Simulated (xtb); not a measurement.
# CH7AlN2O (SMILES C[O][Al]([NH2])[NH2]) at 3 levels

Aim: a comparison of 3 runs (GFN-FF, GFN0-xTB, GFN1-xTB) of CH7AlN2O. 

The calculation is run with xtb 6.7.1.

5 further runs of the same task are left out: 2 that didn't finish, 3 set aside as unsound or not needed.

### 1 The system as given

CH7AlN2O has 12 atoms, charge 0, and is taken as a singlet. SMILES: `C[O][Al]([NH2])[NH2]`. The coordinates come from a PBE0-D4/def2-TZVP relaxation.

Bond lengths: C1–O2 1.391 Å, O2–Al3 1.688 Å, Al3–N4 1.767 Å, Al3–N5 1.762 Å, C1–H6 1.096 Å, C1–H7 1.099 Å, C1–H8 1.096 Å, N4–H9 1.006 Å, N4–H10 1.006 Å, N5–H11 1.005 Å, N5–H12 1.006 Å. Some angles: C1–O2–Al3 135.9°, O2–Al3–N4 121.0°, O2–Al3–N5 117.1°, N4–Al3–N5 121.9°, O2–C1–H6 110.3°, O2–C1–H7 113.0°, O2–C1–H8 110.6°, Al3–N4–H9 125.3°, Al3–N4–H10 124.7°, Al3–N5–H11 125.8°.

### 2 Energy and gradient at GFN-FF (run 1)

mol.coord

```
$coord
     -3.139779956066      1.289549107445      2.316237310954  c
     -1.727020705295     -0.620775031940      1.189960540677  o
      0.872108606515     -0.763260381736     -0.652333458221  al
      2.442282043466      2.018227501100     -1.628943919427  n
      1.936024414679     -3.789845742937     -1.547307750844  n
     -3.293981607835      0.963760323559      4.356007689875  h
     -2.314158612217      3.175495779821      2.045817502520  h
     -5.059552726073      1.329800273899      1.538426038058  h
      4.009431918618      2.074163394389     -2.703253221277  h
      1.890104069851      3.783798619338     -1.191472321577  h
      3.439112574206     -4.158909255076     -2.648829108888  h
      1.090749919134     -5.405750552104     -1.010436558837  h
$end
```

Command:

```
$ xtb mol.coord --gfnff --grad > out.txt 2> xtb.err
```

What it wrote:

```text
* xtb version 6.7.1
[...]
         ::                     SUMMARY                     ::
         :::::::::::::::::::::::::::::::::::::::::::::::::::::
         :: total energy              -1.666681028283 Eh    ::
         :: gradient norm              0.074647965110 Eh/a0 ::
         ::.................................................::
         :: bond energy               -1.647435613145 Eh    ::
         :: angle energy               0.004638244173 Eh    ::
         :: torsion energy             0.003747583409 Eh    ::
         :: repulsion energy           0.082352622570 Eh    ::
         :: electrostat energy        -0.106004093904 Eh    ::
         :: dispersion energy         -0.004194106202 Eh    ::
         :: HB energy                 -0.000000001499 Eh    ::
         :: XB energy                  0.000000000000 Eh    ::
         :: bonded atm energy          0.000214336315 Eh    ::
         :: external energy            0.000000000000 Eh    ::
         :: add. restraining           0.000000000000 Eh    ::
         :: total charge               0.000000000000 e     ::
[...]
molecular dipole:
                 x           y           z       tot (Debye)
 q only:        0.233       0.329      -0.144       1.088
           -------------------------------------------------
          | TOTAL ENERGY               -1.666681028283 Eh   |
          | GRADIENT NORM               0.074647965110 Eh/α |
           -------------------------------------------------
########################################################################
[WARNING] Runtime exception occurred
-1- gfnff_setup: Could not read topology file.
########################################################################
[...]
```

Standard error:

```text
normal termination of xtb
```

Wall time 0.013 s (1 thread of Arm Neoverse V1, shared host).

### 3 Energy and gradient at GFN0-xTB (run 2)

.CHRG

```
0
```

.UHF

```
0
```

struc.xyz

```xyz
12
start
C     -1.66150000     0.68240000     1.22570000
O     -0.91390000    -0.32850000     0.62970000
Al     0.46150000    -0.40390000    -0.34520000
N      1.29240000     1.06800000    -0.86200000
N      1.02450000    -2.00550000    -0.81880000
H     -1.74310000     0.51000000     2.30510000
H     -1.22460000     1.68040000     1.08260000
H     -2.67740000     0.70370000     0.81410000
H      2.12170000     1.09760000    -1.43050000
H      1.00020000     2.00230000    -0.63050000
H      1.81990000    -2.20080000    -1.40170000
H      0.57720000    -2.86060000    -0.53470000
```

Command:

```
$ xtb struc.xyz --grad --gfn 0 | tee struc.out
```

What it wrote:

```text
* xtb version 6.7.1
[...]
          :  # basis functions                  40          :
[...]
          :  # electrons                        30          :
[...]
 Zeroth order Hamiltonian       ...        0 min,  0.000 sec ( 15.325%)
[...]
         ::                     SUMMARY                     ::
         :::::::::::::::::::::::::::::::::::::::::::::::::::::
         :: total energy             -16.407963839850 Eh    ::
         :: gradient norm              0.032192320317 Eh/a0 ::
         :: HOMO-LUMO gap              4.435105033099 eV    ::
         ::.................................................::
         :: H0 energy                -16.370570923420 Eh    ::
         :: repulsion energy           0.184573981418 Eh    ::
         :: electrostat energy        -0.207138336799 Eh    ::
         :: -> Gsolv                   0.000000000000 Eh    ::
         ::    -> Gsasa                0.000000000000 Eh    ::
         ::    -> Gshift               0.000000000000 Eh    ::
         :: dispersion energy         -0.002675391314 Eh    ::
         :: short-range corr.         -0.012153169735 Eh    ::
         :: add. restraining           0.000000000000 Eh    ::
         :: total charge              -0.000000000000 e     ::
         :::::::::::::::::::::::::::::::::::::::::::::::::::::
[...]
        15        2.0000           -0.4200879             -11.4312 (HOMO)
        16                         -0.2571008              -6.9961 (LUMO)
[...]
          | TOTAL ENERGY              -16.407963839850 Eh   |
          | GRADIENT NORM               0.032192320317 Eh/α |
          | HOMO-LUMO GAP               4.435105033099 eV   |
           -------------------------------------------------
[...]
```

Standard error:

```text
normal termination of xtb
```

It took 0.026 s on 1 thread of Arm Neoverse V1, shared host.

### 4 Energy and forces at GFN1-xTB (run 3)

struc.tmol

```
$coord
     -3.139779956066      1.289549107445      2.316237310954  c
     -1.727020705295     -0.620775031940      1.189960540677  o
      0.872108606515     -0.763260381736     -0.652333458221  al
      2.442282043466      2.018227501100     -1.628943919427  n
      1.936024414679     -3.789845742937     -1.547307750844  n
     -3.293981607835      0.963760323559      4.356007689875  h
     -2.314158612217      3.175495779821      2.045817502520  h
     -5.059552726073      1.329800273899      1.538426038058  h
      4.009431918618      2.074163394389     -2.703253221277  h
      1.890104069851      3.783798619338     -1.191472321577  h
      3.439112574206     -4.158909255076     -2.648829108888  h
      1.090749919134     -5.405750552104     -1.010436558837  h
$end
```

Command:

```
$ xtb struc.tmol --json --gfn 1 --grad --parallel 1 > xtb.out
```

What it wrote:

```text
* xtb version 6.7.1
[...]
          :  # basis functions                  40          :
[...]
          :  # electrons                        30          :
[...]
          :  Hamiltonian                  GFN1-xTB          :
[...]
          :  net charge                          0          :
          :  unpaired electrons                  0          :
[...]
   *** convergence criteria satisfied after 10 iterations ***
[...]
         ::                     SUMMARY                     ::
         :::::::::::::::::::::::::::::::::::::::::::::::::::::
         :: total energy             -18.356573023585 Eh    ::
         :: gradient norm              0.025505735543 Eh/a0 ::
         :: HOMO-LUMO gap              4.635003196343 eV    ::
         ::.................................................::
         :: SCC energy               -18.522020693199 Eh    ::
         :: -> electrostatic           0.092231463384 Eh    ::
         :: repulsion energy           0.168680390504 Eh    ::
         :: dispersion energy         -0.003232720890 Eh    ::
         :: halogen bond corr.         0.000000000000 Eh    ::
         :: add. restraining           0.000000000000 Eh    ::
         :: total charge              -0.000000000000 e     ::
         :::::::::::::::::::::::::::::::::::::::::::::::::::::
[...]
        15        2.0000           -0.3810867             -10.3699 (HOMO)
        16                         -0.2107534              -5.7349 (LUMO)
[...]
          | TOTAL ENERGY              -18.356573023585 Eh   |
          | GRADIENT NORM               0.025505735543 Eh/α |
          | HOMO-LUMO GAP               4.635003196343 eV   |
           -------------------------------------------------
[...]
```

Standard error:

```text
normal termination of xtb
```

Run time: 0.026 s. Hardware: 1 thread of Arm Neoverse V1, shared host.

### 5 All runs side by side

```tsv
run	level	energy (Eh)	dipole moment (D)	dispersion energy (kJ/mol)	largest force (eV/Å)	wall time
1	GFN-FF	-1.666681	1.09	-11.01	2.342	0.013 s
2	GFN0-xTB	-16.407964	1.38	-7.02	1.076	0.026 s
3	GFN1-xTB	-18.356573	1.93	-8.49	0.921	0.026 s
```

### 6 Results

```
                       quantity         value
            run 3: total energy  -18.35657 Eh
           run 3: dipole moment        1.93 D
             run 3: HOMO energy     -10.37 eV
             run 3: LUMO energy      -5.73 eV
           run 3: HOMO–LUMO gap       4.63 eV
       run 3: dispersion energy  -8.49 kJ/mol
run 3: largest force on an atom    0.921 eV/Å
```

**Reading.** The dipole moment (its size) runs from 1.09 D (GFN-FF) to 1.93 D (GFN1-xTB). Force-field and semi-empirical energies have zeros of their own, so their totals don't compare. All runs together took 0.065 s, the longest 0.026 s.
